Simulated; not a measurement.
# Li2InOsC6N6: a trial structure relaxed

Aim: relax a trial structure of Li2InOsC6N6 and see where it ends.

Program: an electronic-structure code. Level of theory: DFT PBE, scalar-relativistic, plane waves, PAW. These are calculated values, not measurements.

### 1 The starting structure

Symmetry: Fm-3m, No. 225, cubic system. The conventional cell has a = 10.327 Å, b = 10.327 Å, c = 10.327 Å, α = 90.00°, β = 90.00°, γ = 90.00°. Around Li (site symmetry -43m) lie 12 N at 3.68 Å and 12 C at 3.71 Å. Around In (site symmetry m-3m) lie 6 N at 2.10 Å. Os (site symmetry m-3m) has 6 C at 1.90 Å in its first shell of neighbours. C (site symmetry 4mm) has 1 N at 1.17 Å and 1 Os at 1.90 Å in its first shell of neighbours. N (site symmetry 4mm) has 1 C at 1.17 Å in its first shell of neighbours.

As a file:

```
Li In Os C N
1.0
     0.00000    5.16350    5.16350
     5.16350    0.00000    5.16350
     5.16350    5.16350    0.00000
Li In Os C N
2 1 1 6 6
Direct
  0.25000 0.25000 0.25000
  0.75000 0.75000 0.75000
  0.50000 0.50000 0.50000
  0.00000 0.00000 0.00000
  0.81640 0.18360 0.18360
  0.18360 0.81640 0.18360
  0.18360 0.18360 0.81640
  0.18360 0.81640 0.81640
  0.81640 0.18360 0.81640
  0.81640 0.81640 0.18360
  0.70311 0.29689 0.29689
  0.29689 0.70311 0.29689
  0.29689 0.29689 0.70311
  0.29689 0.70311 0.70311
  0.70311 0.29689 0.70311
  0.70311 0.70311 0.29689
```

The cell is invented: cyanide-bridged rock-salt net of two metals, 2 guest cations a cell (Fm-3m, No. 225). Lengths come from tabulated atomic sizes and are only a guess.

### 2 Probe: one point on a coarse mesh

The input, input.yaml:

```yaml
crystal:
  lattice:
    - [0.0, 5.1635, 5.1635]
    - [5.1635, 0.0, 5.1635]
    - [5.1635, 5.1635, 0.0]
  atoms:
    - { symbol: Li, position: [0.25, 0.25, 0.25] }
    - { symbol: Li, position: [0.75, 0.75, 0.75] }
    - { symbol: In, position: [0.5, 0.5, 0.5] }
    - { symbol: Os, position: [0.0, 0.0, 0.0], spin: 1.0 }
    - { symbol: C, position: [0.8164036, 0.1835964, 0.1835964] }
    - { symbol: C, position: [0.1835964, 0.8164036, 0.1835964] }
    - { symbol: C, position: [0.1835964, 0.1835964, 0.8164036] }
    - { symbol: C, position: [0.1835964, 0.8164036, 0.8164036] }
    - { symbol: C, position: [0.8164036, 0.1835964, 0.8164036] }
    - { symbol: C, position: [0.8164036, 0.8164036, 0.1835964] }
    - { symbol: "N", position: [0.70310836, 0.29689164, 0.29689164] }
    - { symbol: "N", position: [0.29689164, 0.70310836, 0.29689164] }
    - { symbol: "N", position: [0.29689164, 0.29689164, 0.70310836] }
    - { symbol: "N", position: [0.29689164, 0.70310836, 0.70310836] }
    - { symbol: "N", position: [0.70310836, 0.29689164, 0.70310836] }
    - { symbol: "N", position: [0.70310836, 0.70310836, 0.29689164] }
basis:
  ecutwfc: 420
kpoints:
  mp_grid: { grid: [4, 4, 4] }
hamiltonian:
  xc: pbe
scf:
  occupations: { method: gaussian, width: 0.1 }
  lower_state_search: "off"
output:
  forces: true
  stress: true
  eigenvalues: true
  populations: true
magnetization:
  spin_polarized: true
```

Command:

```bash
dft run input.yaml --threads 1 --pin off --max-ram 2560MiB --backend cpu --events-out ev --progress --plain --runs-dir out
```

Output, shortened:

```text
[...]
SCF converged after 18 iterations
Magnetization: 0.0002 μB (44.5001 up, 44.4999 down)
Absolute magnetization: 0.0002 μB (∫|ρ↑−ρ↓|, with the PAW one-centre terms)
Spin contamination: 0.0000 ħ² per cell (⟨S²⟩ above its minimum at these occupations)
[...]
Free energy (F): -21196.115611 eV
[...]
E sigma→0 (E₀):  -21196.106653 eV
Entropy (-TS):   -0.017915 eV (-1.120 meV/atom)
Fermi energy:    5.822478 eV
[...]
--- Forces (eV/Å), atoms counted from 1 ---
  atom   1  Li     0.00000000     0.00000000     0.00000000
  atom   2  Li    -0.00000000    -0.00000000    -0.00000000
  atom   3  In     0.00000000     0.00000000     0.00000000
[...]
        0.000000      -0.000000      13.582783
  P = ⅓ Tr σ = 13.5828 GPa (135.828 kbar)
--- Band table (eV; the first three rows and the last of 16) ---
[...]
--- Löwdin populations: 16 sites ---
  site symbol       q [e]    m [muB]
     0     Li      2.5058     0.0001
     1     Li      2.5058     0.0001
     2     In     12.0311     0.0000
     3     Os     15.1517     0.0000
     4      C      4.0675     0.0000
     5      C      4.0675     0.0000
     6      C      4.0675     0.0000
     7      C      4.0675     0.0000
     8      C      4.0675     0.0000
     9      C      4.0675     0.0000
    10      N      5.2998     0.0000
    11      N      5.2998     0.0000
    12      N      5.2998     0.0000
    13      N      5.2998     0.0000
    14      N      5.2998     0.0000
    15      N      5.2998     0.0000
  spilling = 0.006758 (of n_electrons = 89.000000)
```

It took 34 s on 1 thread of Intel Xeon Platinum 8375C at 2.90GHz (Ice Lake), shared host; peak memory 0.75 GiB.

Site by site:

```tsv
atom	Löwdin electrons
Li1	2.51
Li2	2.51
In3	12.03
Os4	15.15
C5	4.07
C6	4.07
C7	4.07
C8	4.07
C9	4.07
C10	4.07
N11	5.30
N12	5.30
N13	5.30
N14	5.30
N15	5.30
N16	5.30
```

The Löwdin counts miss 0.60 of the 89 electrons, which the atomic orbitals do not span, so they are no charges.

The probe gives pressure 13.6 GPa, largest force 2.77 eV/Å, gap on this mesh none (metal). A guess like this is first relaxed loosely on the coarse mesh.

(Part 1 of 3 ends here.)
